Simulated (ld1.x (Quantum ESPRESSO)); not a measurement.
# A TM potential for bromine, from input to tests

Task: generate the file, and judge it by its errors in other configurations, its logarithmic derivatives, its ghosts and its cutoff.

Program: ld1.x (Quantum ESPRESSO) 7.5. Reference atom: PBE, non-relativistic, spherical and spin-unpolarised. All values are calculated.

**1. Settings**

The settings as typed:

| Item | Value |
| --- | --- |
| element | bromine (Br, Z = 35) |
| type | norm-conserving Troullier–Martins (Kleinman–Bylander form) |
| frozen core | [Ne] 3s2 |
| valence charge | 23 |
| reference configuration | 3p6 3d10 4s2 4p2 (charge +3) |
| partial waves | 4s (bound): rc 1.45 bohr; 3p (bound): rc 0.80 bohr; 3d (bound): rc 0.85 bohr; 4f channel at 0.4 Ry: rc 1.45 bohr |
| occupied shells without a wave | 4p |
| local potential | the f channel |
| core correction | not asked for |

The nodes and maxima of the atom's own shells, from an earlier all-electron run, set the scale for the radii.

All-electron outer shells of the reference configuration (PBE, non-relativistic, ld1.x):

```csv
shell,level (eV),outermost node (bohr),outermost maximum (bohr)
3s,-267.97,0.24,0.49
3p,-209.97,0.21,0.49
3d,-106.57,–,0.43
4s,-53.22,0.68,1.39
4p,-39.81,0.70,1.54
4f,-9.64,–,3.74
```

**2. Generation**

The input, Br.in:

```
 &input
   title='Br', zed=35., rel=0, dft='PBE', iswitch=3,
   config='[Ar] 3d10 4s2 4p2 4f-2',
   nld=4, rlderiv=1.60, eminld=-17.0, emaxld=5.0, deld=0.04
 /
 &inputp
   pseudotype=2, tm=.true., lloc=3,
   nlcc=.false.,
   file_pseudopw='Br.UPF', file_wfcaegen='ae.wfc', file_wfcncgen='nc.wfc', file_beta='beta', file_chi='chi'
 /
4
4S  1  0   2.00   0.00  1.45  1.45  0.0
3P  2  1   6.00   0.00  0.80  0.80  0.0
3D  3  2  10.00   0.00  0.85  0.85  0.0
4F  4  3  -2.00   0.40  1.45  1.45  0.0
 &test
   configts(1)='3p6 3d10 4s2 4p2'
 /
```

The run is started by

```bash
$ ld1.x < Br.in > Br.out
```

What the program wrote to Br.out (without the banner and most projector matrices):

```text
     Program LD1 v.7.5
     --------------------------- All-electron run ----------------------------

     Br

     atomic number is 35.00
     dft =PBE   lsd =0 sic =0 latt =0  beta=0.20 tr2=1.0E-14
     Exchange-correlation= PBE
                           (   1   4   3   4   0   0   0)
     mesh =1213 r(mesh) =  98.95369 a.u. xmin = -7.00 dx = 0.01250
     1 Ry =  13.60569312 eV

     n l     nl                  e(Ry)          e(Ha)          e(eV)
     1 0     1S 1( 2.00)      -964.8216      -482.4108    -13127.0665
     2 0     2S 1( 2.00)      -126.4389       -63.2194     -1720.2884
     2 1     2P 1( 6.00)      -114.2571       -57.1285     -1554.5466
     3 0     3S 1( 2.00)       -19.6955        -9.8477      -267.9708
     3 1     3P 1( 6.00)       -15.4322        -7.7161      -209.9657
     3 2     3D 1(10.00)        -7.8324        -3.9162      -106.5652
     4 0     4S 1( 2.00)        -3.9116        -1.9558       -53.2196
     4 1     4P 1( 2.00)        -2.9259        -1.4630       -39.8090

     final scf error:  4.2E-15 reached in  23 iterations

     Etot =   -5142.465661 Ry,   -2571.232831 Ha,  -69966.809685 eV

     Ekin =    5139.600347 Ry,    2569.800173 Ha,   69927.825094 eV
     Encl =  -12207.143640 Ry,   -6103.571820 Ha, -166086.650270 eV
     Eh   =    2104.601234 Ry,    1052.300617 Ha,   28634.558541 eV
     Exc  =    -179.523603 Ry,     -89.761801 Ha,   -2442.543049 eV

     normalization and overlap integrals

     s(1S/1S) =  1.000000  <r> =   0.0437  <r2> =    0.0026  r(max) =   0.0289
     s(2S/2S) =  1.000000  <r> =   0.1937  <r2> =    0.0442  r(max) =   0.1624
     s(2P/2P) =  1.000000  <r> =   0.1671  <r2> =    0.0341  r(max) =   0.1297
     s(3S/3S) =  1.000000  <r> =   0.5621  <r2> =    0.3632  r(max) =   0.4939
     s(3P/3P) =  1.000000  <r> =   0.5682  <r2> =    0.3778  r(max) =   0.4878
     s(3D/3D) =  1.000000  <r> =   0.5851  <r2> =    0.4229  r(max) =   0.4305
     s(4S/4S) =  1.000000  <r> =   1.5722  <r2> =    2.7941  r(max) =   1.3940
     s(4P/4P) =  1.000000  <r> =   1.7736  <r2> =    3.5797  r(max) =   1.5406

     ------------------------ End of All-electron run ------------------------

     --------------------- Generating NC pseudopotential ---------------------

      Generating local pot.: lloc=3, matching radius rcloc =   1.4500

      Wfc   4S  rcut= 1.447  Using Troullier-Martins method

      Wfc   3P  rcut= 0.794  Using Troullier-Martins method

      Wfc   3D  rcut= 0.856  Using Troullier-Martins method

     ------------------- End of pseudopotential generation -------------------

     [... the all-electron block is printed once more ...]


     Computing logarithmic derivative in   1.60950

       Warning: n=2, l=1 expected 0 nodes, found 1
       Setting wfc to zero for this iteration
       (This warning will only be printed once per wavefunction)

       Warning: n=3, l=2 expected 0 nodes, found 1
       Setting wfc to zero for this iteration
       (This warning will only be printed once per wavefunction)

     Message from routine run_pseudo:
     Warning: convergence not achieved
     Computing logarithmic derivative in   1.60950
     Computing the partial wave expansion
     R is outside the sphere for l=    0 j= 0.00
     R is outside the sphere for l=    1 j= 0.00
     R is outside the sphere for l=    2 j= 0.00
       no projector for channel:   3

     ---------------------- Testing the pseudopotential ----------------------

     Br

     atomic number is 35.00   valence charge is 23.00
     dft =PBE   lsd =0 sic =0 latt =0  beta=0.20 tr2=1.0E-14
     mesh =1213 r(mesh) =  98.95369 xmin = -7.00 dx = 0.01250

     n l     nl             e AE (Ry)        e PS (Ry)    De AE-PS (Ry)
     2 1     3P   1( 6.00)      -15.43219      -15.43219        0.00000
     3 2     3D   1(10.00)       -7.83240       -7.83240       -0.00000
     1 0     4S   1( 2.00)       -3.91157       -3.91157        0.00000
     3 1     4P   1( 2.00)       -2.92591       -3.00028        0.07438  !

     eps = 5.4E-11  iter =201

     Etot =   -5142.465661 Ry,   -2571.232831 Ha,  -69966.809685 eV
     Etotps =  -660.953518 Ry,    -330.476759 Ha,   -8992.730733 eV

     Ekin =     478.659463 Ry,     239.329731 Ha,    6512.493759 eV
     Encl =   -1325.117047 Ry,    -662.558523 Ha,  -18029.135893 eV
     Ehrt =     491.713853 Ry,     245.856926 Ha,    6690.107783 eV
     Ecxc =     -51.063788 Ry,     -25.531894 Ha,    -694.758233 eV
     Epseu=    -255.145998 Ry,    -127.572999 Ha,   -3471.438147 eV

     ---------------------- End of pseudopotential test ----------------------
```

Wall time 4.8 s (1 thread, shared host). This counts the later configuration tests of the new file too.

Partial waves on a coarse radial grid (AE all-electron, PS pseudo):

| r (bohr) | 4s AE | 4s PS |
| --- | --- | --- |
| 0.072 | 0.1020 | 0.0208 |
| 0.145 | 0.2812 | 0.0430 |
| 0.217 | 0.0512 | 0.0669 |
| 0.290 | -0.2436 | 0.0943 |
| 0.362 | -0.4230 | 0.1257 |
| 0.435 | -0.4627 | 0.1634 |
| 0.507 | -0.3913 | 0.2075 |
| 0.580 | -0.2488 | 0.2604 |
| 0.652 | -0.0745 | 0.3213 |
| 0.725 | 0.1106 | 0.3918 |
| 0.798 | 0.2872 | 0.4698 |
| 0.870 | 0.4436 | 0.5515 |
| 0.942 | 0.5773 | 0.6340 |
| 1.015 | 0.6882 | 0.7135 |
| 1.088 | 0.7747 | 0.7839 |
| 1.160 | 0.8376 | 0.8402 |
| 1.232 | 0.8806 | 0.8811 |
| 1.305 | 0.9062 | 0.9062 |
| 1.378 | 0.9162 | 0.9162 |
| 1.450 | 0.9130 | 0.9130 |
| 1.522 | 0.8992 | 0.8992 |
| 1.595 | 0.8764 | 0.8764 |
| 1.668 | 0.8466 | 0.8466 |
| 1.740 | 0.8121 | 0.8121 |
| 1.812 | 0.7739 | 0.7739 |
| 1.885 | 0.7326 | 0.7326 |

(Continued in part 2 of 2.)
